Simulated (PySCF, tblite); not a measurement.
# C₅H₁₁AsBN: geometry, infrared bands and NMR shifts

Aim: predict the infrared bands and NMR shifts of C₅H₁₁AsBN (`C=CC[C@@H]1C[AsH]BN1`).

Programs: tblite 0.8.0 and PySCF 2.14.0, with density-fitted response routines of our own. Each step states its level of theory. These are calculated values for one molecule in the gas phase, unless marked as measured. Atoms are numbered from 0 throughout.

## (1) The starting structure

19 atoms, charge 0, multiplicity 1; geometry from: force field or distance geometry start.

Bonds of the start (Å): C0–C1 1.35, C1–C2 1.46, C2–C3 1.53, C3–C4 1.47, C4–As5 1.99, As5–B6 2.06, B6–N7 1.47, N7–C3 1.37, C0–H8 1.10, C0–H9 1.07, C1–H10 1.11, C2–H11 1.11, C2–H12 1.10, C3–H13 1.14, C4–H14 1.11, C4–H15 1.10, As5–H16 1.55, B6–H17 1.16, N7–H18 1.05.

## (2) Optimising the geometry with GFN2-xTB

What the job is given:

```
{"job": {"kind": "relax", "xc": "GFN2-xTB", "basis": "xTB"}, "charge": 0, "multiplicity": 1}
C      2.966200     0.620700     0.110900
C      2.020000    -0.165700     0.665300
C      0.940900    -0.785800    -0.104000
C     -0.462700    -0.377500     0.336700
C     -1.387400    -1.099100    -0.548900
As    -2.331000     0.336300    -1.546700
B     -1.739200     1.667500    -0.091100
N     -0.661300     0.947000     0.602100
H      2.914200     0.824600    -0.969700
H      3.726700     1.039300     0.742100
H      2.138300    -0.328100     1.758900
H      1.033400    -0.439100    -1.152900
H      1.005000    -1.888200    -0.105200
H     -0.558600    -0.924300     1.335300
H     -0.834200    -1.674700    -1.314600
H     -2.092200    -1.767300    -0.027700
H     -3.866900     0.135800    -1.511400
H     -2.244800     2.669600     0.202900
H     -0.576200     1.218100     1.610500
```

On the command line:

```sh
$ OMP_NUM_THREADS=1 python probes_run.py task.json out
```

The driver reads the jobs from task.json and runs them one after another.

The program printed:

```text
step      E/eV     max force
  0    -619.70559    5.421
  1    -620.32348    1.636
  2    -620.45362    1.316
  3    -620.66378    1.019
  4    -620.78270    0.666
  5    -620.83998    0.625
  6    -620.89246    0.659
  7    -620.92746    0.486
  8    -620.95932    0.387
  9    -620.98365    0.329
 10    -621.00002    0.377
 11    -621.01344    0.365
 12    -621.02612    0.287
 13    -621.03784    0.249
 14    -621.04693    0.236
 15    -621.05480    0.193
 16    -621.06168    0.183
 17    -621.06733    0.176
 18    -621.07195    0.172
 19    -621.07637    0.210
 20    -621.08156    0.178
 21    -621.08750    0.176
 22    -621.09343    0.222
 23    -621.09933    0.228
 24    -621.10550    0.195
 25    -621.11185    0.168
 26    -621.11873    0.207
 27    -621.12605    0.225
 28    -621.13187    0.189
 29    -621.13515    0.105
 30    -621.13674    0.096
 31    -621.13780    0.090
 32    -621.13904    0.099
 33    -621.14043    0.094
 34    -621.14161    0.079
 35    -621.14246    0.062
 36    -621.14313    0.073
 37    -621.14381    0.062
 38    -621.14443    0.065
 39    -621.14490    0.055
 40    -621.14529    0.051
 41    -621.14573    0.051
 42    -621.14619    0.062
 43    -621.14658    0.057
 44    -621.14689    0.047
 45    -621.14720    0.044
 46    -621.14761    0.048
 47    -621.14813    0.063
 48    -621.14880    0.066
 49    -621.14970    0.071
 50    -621.15104    0.107
 51    -621.15287    0.126
 52    -621.15499    0.114
 53    -621.15720    0.119
 54    -621.15887    0.115
 55    -621.16051    0.114
 56    -621.16233    0.097
 57    -621.16382    0.062
 58    -621.16425    0.123
 59    -621.16512    0.090
 60    -621.16564    0.054
 61    -621.16638    0.041
 62    -621.16689    0.065
 63    -621.16739    0.069
 64    -621.16781    0.051
 65    -621.16822    0.042
 66    -621.16867    0.047
 67    -621.16920    0.055
 68    -621.16971    0.043
 69    -621.17012    0.041
 70    -621.17042    0.051
 71    -621.17069    0.043
 72    -621.17095    0.035
 73    -621.17124    0.035
 74    -621.17147    0.037
 75    -621.17176    0.038
 76    -621.17199    0.033
 77    -621.17215    0.023
 78    -621.17226    0.021
 79    -621.17235    0.023
 80    -621.17245    0.023
 81    -621.17254    0.023
 82    -621.17262    0.023
 83    -621.17272    0.022
 84    -621.17283    0.024
 85    -621.17296    0.035
 86    -621.17309    0.035
 87    -621.17319    0.026
 88    -621.17326    0.015
 89    -621.17331    0.015
 90    -621.17336    0.018
 91    -621.17342    0.020
 92    -621.17349    0.019
 93    -621.17356    0.017
 94    -621.17364    0.020
 95    -621.17371    0.020
 96    -621.17377    0.017
 97    -621.17382    0.020
 98    -621.17387    0.021
 99    -621.17395    0.022
100    -621.17405    0.028
101    -621.17417    0.038
102    -621.17432    0.042
103    -621.17448    0.038
104    -621.17465    0.028
105    -621.17479    0.034
106    -621.17490    0.032
107    -621.17499    0.022
108    -621.17506    0.021
109    -621.17514    0.020
110    -621.17521    0.025
111    -621.17526    0.017
112    -621.17531    0.013
113    -621.17535    0.017
114    -621.17539    0.017
115    -621.17543    0.017
116    -621.17546    0.009
```

Along the way: (not every step is listed)

```tsv
step	energy from step 0 (eV)	largest force (eV/Å)
0	0.0000	5.4211
1	-0.6179	1.6362
2	-0.7480	1.3158
3	-0.9582	1.0190
4	-1.0771	0.6662
5	-1.1344	0.6246
6	-1.1869	0.6591
7	-1.2219	0.4855
8	-1.2537	0.3866
18	-1.3664	0.1719
28	-1.4263	0.1888
38	-1.4388	0.0653
48	-1.4432	0.0659
58	-1.4587	0.1225
68	-1.4641	0.0429
78	-1.4667	0.0207
88	-1.4677	0.0153
98	-1.4683	0.0209
108	-1.4695	0.0212
111	-1.4697	0.0175
112	-1.4697	0.0133
113	-1.4698	0.0170
114	-1.4698	0.0169
115	-1.4698	0.0172
116	-1.4699	0.0095
```

Distances of close pairs at the start and the end, largest changes first:

```tsv
bond	before (Å)	after (Å)	change (Å)
B6–N7	1.470	1.377	-0.093
C3–N7	1.365	1.454	+0.089
C3–C4	1.470	1.527	+0.058
C3–H13	1.143	1.100	-0.042
N7–H18	1.048	1.010	-0.038
As5–B6	2.059	2.023	-0.036
As5–H16	1.549	1.515	-0.034
C1–C2	1.463	1.493	+0.030
```

The final coordinates are the input of the step that follows.

## (3) Harmonic vibrations with GFN2-xTB

What the job is given:

```
{"job": {"kind": "ir", "xc": "GFN2-xTB", "basis": "xTB"}, "charge": 0, "multiplicity": 1}
C      2.672426     0.892331     0.286768
C      2.013361    -0.211667     0.584610
C      0.918821    -0.790996    -0.250088
C     -0.454679    -0.625211     0.432044
C     -1.567468    -1.181703    -0.454091
As    -2.085454     0.268560    -1.745041
B     -1.437657     1.509753    -0.284530
N     -0.728053     0.786287     0.648482
H      2.470155     1.443061    -0.617659
H      3.443580     1.289587     0.924925
H      2.228419    -0.746486     1.502289
H      0.875345    -0.287128    -1.221807
H      1.104337    -1.855620    -0.412258
H     -0.428784    -1.141318     1.403254
H     -1.231224    -2.089236    -0.959609
H     -2.432913    -1.444066     0.158134
H     -3.530885     0.347163    -1.297552
H     -1.588306     2.664352    -0.151057
H     -0.250827     1.181589     1.445724
```

The program printed:

```text
mode    cm-1     km/mol
  1      44.5      0.69
  2      62.1      0.16
  3      89.3      0.56
  4     189.3      1.09
  5     234.3      0.23
  6     298.3      2.13
  7     394.8      2.93
  8     429.6      0.70
  9     438.5      1.67
 10     502.0     36.08
 11     540.4      0.72
 12     602.9     11.18
 13     639.1      2.28
 14     663.1     25.03
 15     681.8     49.43
 16     720.5     11.72
 17     768.5     80.51
 18     816.0     50.47
 19     855.9      2.92
 20     899.0     13.84
 21     930.9      3.36
 22     959.3     16.46
 23     991.9      5.88
 24    1023.0      5.36
 25    1026.1     33.96
 26    1077.4     22.93
 27    1110.4     16.77
 28    1156.3      7.80
 29    1178.9     17.97
 30    1197.4      8.02
 31    1251.9      3.89
 32    1256.4     39.45
 33    1290.1      4.62
 34    1304.9     10.88
 35    1324.0     13.41
 36    1414.2      4.43
 37    1428.8     84.71
 38    1457.0      6.17
 39    1463.5      2.89
 40    1718.2     16.46
 41    1815.3    886.92
 42    2611.7    196.76
 43    2861.9     79.43
 44    2935.8     48.63
 45    2946.1     55.13
 46    2959.3      8.36
 47    2964.7     78.40
 48    3041.6     47.58
 49    3097.1     20.40
 50    3123.5     58.85
 51    3424.7      8.81
```

The strongest bands and the atoms that carry them (share of the mass-weighted mode):

```tsv
cm⁻¹	km/mol	atoms
768	80.5	H17 49 %, B6 23 %, H18 15 %
1429	84.7	N7 46 %, B6 28 %
1815	886.9	H16 99 %
2612	196.8	H17 92 %
2862	79.4	H13 93 %
2946	55.1	H15 52 %, H14 33 %
2965	78.4	H12 47 %, H14 36 %, H15 11 %
3124	58.9	H9 63 %, H8 26 %
```

## (4) NMR shieldings: PBE0/pcSseg-1

Settings changed since step 3:

```diff
@@ -1,2 +1,2 @@
-{"job": {"kind": "ir", "xc": "GFN2-xTB", "basis": "xTB"}, "charge": 0, "multiplicity": 1}
+{"job": {"kind": "nmr", "xc": "PBE0", "basis": "pcSseg-1"}, "charge": 0, "multiplicity": 1}
 C      2.672426     0.892331     0.286768
```

With the program's defaults for keys left out, this is: GIAO PBE0/pcSseg-1 NMR shielding, non-relativistic, gas phase.

The program printed:

```text
coarse grid: 70728 points
cycle   1  E = -2511.7022036662  dE =  1.270e-01  |g| = 7.817e-01  |ddm| = 3.984e+00
cycle   2  E = -2511.6976574486  dE =  4.546e-03  |g| = 6.516e-01  |ddm| = 8.387e-01
cycle   3  E = -2511.7585048413  dE = -6.085e-02  |g| = 1.514e-01  |ddm| = 5.717e-01
cycle   4  E = -2511.7633265410  dE = -4.822e-03  |g| = 5.517e-02  |ddm| = 1.814e-01
cycle   5  E = -2511.7640170198  dE = -6.905e-04  |g| = 9.659e-03  |ddm| = 4.780e-02
cycle   6  E = -2511.7640403341  dE = -2.331e-05  |g| = 2.544e-03  |ddm| = 1.148e-02
cycle   7  E = -2511.7640416910  dE = -1.357e-06  |g| = 1.197e-03  |ddm| = 2.941e-03
final grid: 150408 points
cycle   8  E = -2511.7639971433  dE =  5.140e-07  |g| = 1.983e-03  |ddm| = 4.051e-03
cycle   9  E = -2511.7639951373  dE =  2.006e-06  |g| = 3.448e-03  |ddm| = 4.385e-03
cycle  10  E = -2511.7639981357  dE = -2.998e-06  |g| = 1.611e-04  |ddm| = 2.743e-03
cycle  11  E = -2511.7639981424  dE = -6.729e-09  |g| = 2.256e-05  |ddm| = 1.746e-04
cycle  12  E = -2511.7639981426  dE = -1.410e-10  |g| = 7.781e-06  |ddm| = 3.296e-05
converged SCF energy = -2511.7639981426

GIAO shielding tensors (ppm)
atom      isotropic    diamagn.    paramagn.     s11        s22        s33       span
  0 C       60.941     253.678    -192.737    -51.717     77.455    157.085    208.802
  1 C       42.635     257.036    -214.402    -77.802     47.363    158.343    236.146
  2 C      135.625     249.021    -113.395    119.535    136.196    151.145     31.610
  3 C      122.654     246.172    -123.519     93.936    128.264    145.760     51.824
  4 C      159.537     247.948     -88.410    128.182    160.372    190.058     61.877
  5 As    1675.615    2877.811   -1202.196   1478.212   1669.542   1879.093    400.881
  6 B       52.549     194.958    -142.409      8.349     38.280    111.018    102.669
  7 N       99.943     321.919    -221.977    -21.368    143.604    177.591    198.959
  8 H       26.345      31.630      -5.285     22.503     25.455     31.079      8.576
  9 H       26.261      28.315      -2.055     23.221     25.394     30.167      6.946
 10 H       25.641      31.272      -5.632     22.871     25.583     28.468      5.597
 11 H       29.921      32.620      -2.699     25.018     31.255     33.490      8.472
 12 H       29.413      31.638      -2.225     24.549     29.089     34.600     10.051
 13 H       27.899      32.425      -4.526     24.365     25.828     33.504      9.139
 14 H       30.025      30.829      -0.804     24.630     28.740     36.705     12.074
 15 H       29.156      30.567      -1.411     22.188     27.789     37.491     15.303
 16 H       28.660      29.982      -1.322     21.106     23.944     40.931     19.825
 17 H       25.746      30.075      -4.329     24.287     25.390     27.563      3.276
 18 H       26.010      33.288      -7.278     20.305     25.431     32.295     11.989
```

It took 44 s on 1 thread of Arm Neoverse V2, shared host; peak memory 0.92 GiB.

The references, computed at this level on geometries of the same kind, shield at (ppm): 1H TMS 31.72, 13C TMS 186.9, 15N NH3 267.7, 11B BF3·OEt2 100.1, 75As AsH3 1989. Their shielding less the atom's gives the shift. The references are single molecules in the gas phase, so shifts against H2O, NH3, PH3, H3PO4 or CFCl3 are not on the usual liquid scales and can be off by tens of ppm. Shifts against hydride references such as AlH4− lie on their own scale.

```tsv
atoms	environment	σ (ppm)	δ (ppm)
C1	alkene CH	42.6	144.3
C0	terminal =CH2 carbon	60.9	126.0
C3	sp3 CH bonded to N	122.7	64.3
C2	allylic sp3 CH2	135.6	51.3
C4	sp3 CH2 bonded to As	159.5	27.4
H10	hydrogen on an alkene CH	25.64	6.08
H17	hydrogen on a boron bonded to As, N, in a 5-membered ring	25.75	5.97
H18	hydrogen on a nitrogen bonded to C, B, in a 5-membered ring	26.01	5.71
H9	hydrogen on a terminal =CH2 carbon	26.26	5.46
H8	hydrogen on a terminal =CH2 carbon	26.35	5.37
H13	hydrogen on an sp3 CH bonded to N	27.90	3.82
H16	hydrogen on an arsenic bonded to C, B, in a 5-membered ring	28.66	3.06
H15	hydrogen on an sp3 CH2 bonded to As	29.16	2.56
H12	hydrogen on an allylic sp3 CH2	29.41	2.30
H11	hydrogen on an allylic sp3 CH2	29.92	1.80
H14	hydrogen on an sp3 CH2 bonded to As	30.02	1.69
As5	arsenic bonded to C, B, H, in a 5-membered ring	1676	313
B6	boron bonded to As, N, H, in a 5-membered ring	52.5	47.5
N7	nitrogen bonded to C, B, H, in a 5-membered ring	99.9	167.8
```

The run also stored atomic charges by several schemes (e):

```tsv
atoms	Mulliken	IAO	Hirshfeld	ESP fit
C0	-0.13	-0.32	-0.10	-0.55
C1	-0.25	-0.14	-0.04	-0.02
C2	-0.11	-0.27	-0.08	-0.29
C3	-0.12	0.00	0.02	0.13
C4	-0.28	-0.43	-0.12	-0.14
As5	-0.20	0.19	0.06	-0.28
B6	0.28	-0.09	0.06	0.34
N7	-0.44	-0.35	-0.16	-0.61
```

Mayer bond orders: C0–C1 1.98, C1–C2 1.04, C2–C3 0.97, C3–C4 1.02, C4–As5 0.99, As5–B6 0.94, B6–N7 1.36, N7–C3 0.94.

Ring of atoms C3, C4, As5, B6, N7: NICS(0) -5.1, NICS(1) -3.5, NICS(1)zz -3.3 ppm (means of both faces).

Orbitals, density, ELF and potential are computed afterwards from the orbital file.

Frontier orbitals at PBE0/pcSseg-1, with the share of their density that lies nearest to each atom:

```tsv
orbital	energy (eV)	lies on
HOMO	-6.74	As5 59 %; H16 9 %; B6 9 %
LUMO	0.02	B6 36 %; N7 12 %; H16, H17 about 11 % each
```

ELF in a plane through or near 5 of the atoms.

Values, 10 rows by 14 columns:
```
0.00 0.00 0.00 0.00 0.00 0.00 0.00 0.00 0.00 0.00 0.00 0.00 0.00 0.00
0.00 0.00 0.00 0.00 0.00 0.00 0.00 0.00 0.00 0.00 0.00 0.00 0.00 0.00
0.00 0.00 0.00 0.00 0.00 0.05 0.69 0.01 0.29 0.35 0.01 0.00 0.00 0.00
0.00 0.00 0.00 0.05 0.08 0.30 0.99 0.17 0.96 0.96 0.07 0.00 0.00 0.00
0.00 0.00 0.05 0.40 0.71 0.87 0.71 0.63 0.59 0.54 0.26 0.04 0.01 0.00
0.00 0.00 0.61 0.79 0.47 0.43 0.16 0.10 0.12 0.39 0.51 0.99 0.69 0.00
0.00 0.00 0.91 0.86 0.68 0.32 0.10 0.66 0.29 0.89 0.55 0.99 0.72 0.00
0.00 0.00 0.00 0.01 0.04 0.01 0.01 0.42 0.97 0.53 0.04 0.02 0.00 0.00
0.00 0.00 0.00 0.00 0.00 0.00 0.00 0.49 0.99 0.64 0.00 0.00 0.00 0.00
0.00 0.00 0.00 0.00 0.00 0.00 0.00 0.00 0.00 0.00 0.00 0.00 0.00 0.00
```
The map spans 12.6 Å across and 10.9 Å up, centred on the molecule. Atoms in the plane (x, y in Å): C0 (-2.8, -0.6), C2 (-0.7, 0.9), H12 (-0.7, 2.0), H14 (1.7, 1.9), H16 (3.7, -0.8).

log10 of the density (e/Å³) in the same plane.

Values, 10 rows by 14 columns:
```
-4.0 -4.0 -4.0 -4.0 -4.0 -4.0 -4.0 -4.0 -4.0 -4.0 -4.0 -4.0 -4.0 -4.0
-4.0 -4.0 -4.0 -4.0 -4.0 -4.0 -3.9 -4.0 -4.0 -4.0 -4.0 -4.0 -4.0 -4.0
-4.0 -4.0 -4.0 -4.0 -3.3 -2.4 -1.8 -2.3 -1.9 -2.0 -2.7 -4.0 -4.0 -4.0
-4.0 -4.0 -3.4 -2.3 -1.7 -1.0  0.1 -1.0 -0.2 -0.2 -1.5 -2.9 -4.0 -4.0
-4.0 -3.8 -2.3 -1.3 -0.2  0.1  1.4 -0.2  0.0  0.2 -0.9 -1.9 -2.8 -4.0
-4.0 -3.1 -1.4 -0.3  0.4 -0.3 -0.8 -0.8 -0.7 -0.2 -0.3 -0.6 -1.8 -3.5
-4.0 -3.1 -1.4 -0.5 -0.3 -1.1 -1.5 -0.7 -0.1 -0.2 -0.6 -0.8 -1.9 -3.6
-4.0 -4.0 -3.0 -2.5 -2.2 -2.5 -2.3 -1.2 -0.2 -0.9 -1.8 -2.5 -3.2 -4.0
-4.0 -4.0 -4.0 -4.0 -4.0 -4.0 -3.1 -2.1 -1.4 -1.9 -2.9 -4.0 -4.0 -4.0
-4.0 -4.0 -4.0 -4.0 -4.0 -4.0 -4.0 -3.6 -3.2 -3.5 -4.0 -4.0 -4.0 -4.0
```
The map spans 12.6 Å across and 10.9 Å up, centred on the molecule. Atoms in the plane (x, y in Å): C0 (-2.8, -0.6), C2 (-0.7, 0.9), H12 (-0.7, 2.0), H14 (1.7, 1.9), H16 (3.7, -0.8).

On the surface of density 0.002 e/bohr³ the electrostatic potential runs from -0.96 V near As5 to 1.50 V near H18.

## (5) Outcome

| quantity | value |
| --- | --- |
| strongest single infrared mode (GFN2-xTB) | 1815 cm⁻¹, 887 km/mol |
| zero-point energy (GFN2-xTB) | 94.7 kcal/mol |
| 13C shifts against TMS (PBE0/pcSseg-1) | 144.3, 126.0, 64.3, 51.3, 27.4 ppm |
| 1H shifts against TMS (PBE0/pcSseg-1) | 6.08, 5.97, 5.71, 5.46, 5.37, 3.82, 3.06, 2.56, 2.30, 1.80, 1.69 ppm |
| 75As shifts against AsH3 (PBE0/pcSseg-1) | 313 ppm |
| 11B shifts against BF3·OEt2 (PBE0/pcSseg-1) | 47.5 ppm |
| 15N shifts against NH3 (PBE0/pcSseg-1) | 167.8 ppm |
| surface potential, least and greatest | -0.96 V and 1.50 V |

In words: The optimisation took 116 steps and gained 1.470 eV; among the close pairs (by a distance rule), B6–N7 changed most, from 1.470 to 1.377 Å. All 51 modes are real, so the xTB geometry is a minimum. The strongest single mode, at 1815 cm⁻¹, moves mainly H16. GFN2-xTB is a fitted tight-binding method: band positions and strengths are rough. Its intensities can rank the bands wrongly. C1 (alkene CH) lies farthest downfield among carbon, at 144.3 ppm; an sp2 carbon of a C=C bond. The most deshielded hydrogen is H10 (hydrogen on an alkene CH), at 6.08 ppm: a vinylic proton, deshielded by the sp2 carbon and the C=C anisotropy. At PBE0/pcSseg-1: Shielding is most anisotropic at As5 (span 401 ppm, paramagnetic term -1202 ppm). Spin-orbit coupling is left out, which matters for shieldings and couplings at and beside the heavy atoms.
